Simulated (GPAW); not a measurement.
Write an ASE script for GPAW 26.7.0 that does the following.

```
Task                : band structure
Functional          : LDA
Potentials or basis : the program's PAW data sets (release 1.2.1) made for this functional
Cutoff              : 800 eV
Basis               : pw
k mesh              : 4 × 4 × 3
Occupations         : fermi-dirac, width 0.05 eV
Spin                : collinear spin, ferromagnetic start
Starting moments    : [0.0, 6.0, 6.0, 0.0, 0.0, 3.0, 0.0, 0.0, 0.0, 0.0, 0.0, 0.0, 0.0, 0.0, 0.0] μB
Ranks               : 4
Maxiter             : 150
Band path           : XGY,LGZ,NGM,RG
Band points         : 80
```

The system is NaTb2Sc2FeO9.

```
Na Tb Sc Fe O
1.0
     5.42601    0.00044   -0.00037
     2.63439    4.75129   -0.00020
     0.00358    0.01148    7.03800
Na Tb Sc Fe O
1 2 2 1 9
Direct
  0.01358 0.98502 0.00321
  0.71442 0.67452 0.33371
  0.34092 0.39840 0.62116
  0.67388 0.64947 0.85487
  0.32576 0.34142 0.14575
  0.01123 0.01834 0.50155
  0.88505 0.77301 0.62903
  0.14182 0.23756 0.39590
  0.12080 0.73894 0.30933
  0.38073 0.79651 0.59719
  0.65394 0.24328 0.37272
  0.53381 0.94447 0.06074
  0.93976 0.42977 0.06078
  0.38988 0.51683 0.91722
  0.87441 0.25246 0.69685
```

The cell was built by a generator and needn't be a form met in nature.

These files were run (other wordings do the same):

run.py

```python
from ase import Atoms
from ase.dft.bandgap import bandgap
from ase.io import write
from ase.units import GPa
from ase.parallel import parprint
from gpaw import GPAW, PW

atoms = Atoms(['Na', 'Tb', 'Tb', 'Sc', 'Sc', 'Fe', 'O', 'O', 'O', 'O', 'O', 'O', 'O', 'O', 'O'],
              cell=[[5.42601, 0.00044, -0.00037],
                    [2.63439, 4.75129, -0.0002],
                    [0.00358, 0.01148, 7.038]],
              scaled_positions=[[0.01358, 0.98502, 0.00321],
                                [0.71442, 0.67452, 0.33371],
                                [0.34092, 0.3984, 0.62116],
                                [0.67388, 0.64947, 0.85487],
                                [0.32576, 0.34142, 0.14575],
                                [0.01123, 0.01834, 0.50155],
                                [0.88505, 0.77301, 0.62903],
                                [0.14182, 0.23756, 0.3959],
                                [0.1208, 0.73894, 0.30933],
                                [0.38073, 0.79651, 0.59719],
                                [0.65394, 0.24328, 0.37272],
                                [0.53381, 0.94447, 0.06074],
                                [0.93976, 0.42977, 0.06078],
                                [0.38988, 0.51683, 0.91722],
                                [0.87441, 0.25246, 0.69685]],
              pbc=True)
atoms.set_initial_magnetic_moments([0.0, 6.0, 6.0, 0.0, 0.0, 3.0, 0.0, 0.0, 0.0, 0.0, 0.0, 0.0, 0.0, 0.0, 0.0])

calc = GPAW(mode=PW(800),
            xc='LDA',
            kpts={'size': (4, 4, 3), 'gamma': True},
            occupations={'name': 'fermi-dirac', 'width': 0.05},
            nbands=113,
            convergence={'density': 1e-05, 'energy': 1e-05},
            maxiter=150,
            txt='gpaw.txt')
atoms.calc = calc
energy = atoms.get_potential_energy()
forces = atoms.get_forces()
stress = atoms.get_stress()
calc.write('gs.gpw')
write('result.traj', atoms)
parprint(f'Energy: {energy:.6f} eV')
parprint('Forces (eV/A):')
parprint(forces.round(4))
parprint('Stress (GPa):', (stress / GPa).round(3))
parprint('Moments:', calc.get_magnetic_moments().round(3))
parprint('Fermi level:', round(calc.get_fermi_level(), 4), 'eV')
parprint(f'Gap: {bandgap(calc)[0]:.4f} eV, direct: {bandgap(calc, direct=True)[0]:.4f} eV')

path = atoms.cell.bandpath('XGY,LGZ,NGM,RG', npoints=80, eps=1e-4)
bs_calc = calc.fixed_density(kpts=path, symmetry='off', nbands=157,
                             convergence={'bands': 'CBM+6.0', 'eigenstates': 1e-6}, txt='bands.txt')
bs = bs_calc.band_structure()
bs.write('bs.json')
parprint(f'Gap on the path: {bandgap(bs_calc)[0]:.4f} eV')
```

Potentials or basis: the program's PAW data sets (release 1.2.1) made for this functional, pw.

Launch:

```sh
$ OMP_NUM_THREADS=1 mpirun -n 4 gpaw python run.py
```

It gave:

```
Pressure                : -11.0 GPa
Largest force           : 0.660 eV/Å
Band gap on the k mesh  : 0.04 eV, indirect (least direct gap 0.05 eV)
Band gap along the path : 0.04 eV, indirect (least direct gap 0.05 eV)
Net moment              : 15.00 μB per cell
Site moments            : Na +0.00; Tb +5.98, +5.99; Sc -0.00; Fe +1.95; O +0.05, +0.08, +0.07, +0.02, +0.04, +0.03, +0.14 μB
```

Caveat: one-centre terms of the f shell are cut off; the magnetic or orbital state may not be the lowest; spin-orbit coupling is left out, which moves the levels of the heavy elements; a cell with one magnetic atom can't hold antiferromagnetic order, which such compounds often take; without U or exact exchange the f levels are misplaced, which can close gaps and shift moments and volumes.

It took 37 min on 4 MPI ranks on Intel(R) Xeon(R) Platinum 8375C CPU @ 2.90GHz (Ice Lake) (shared host), peak memory 1.9 GiB a rank.
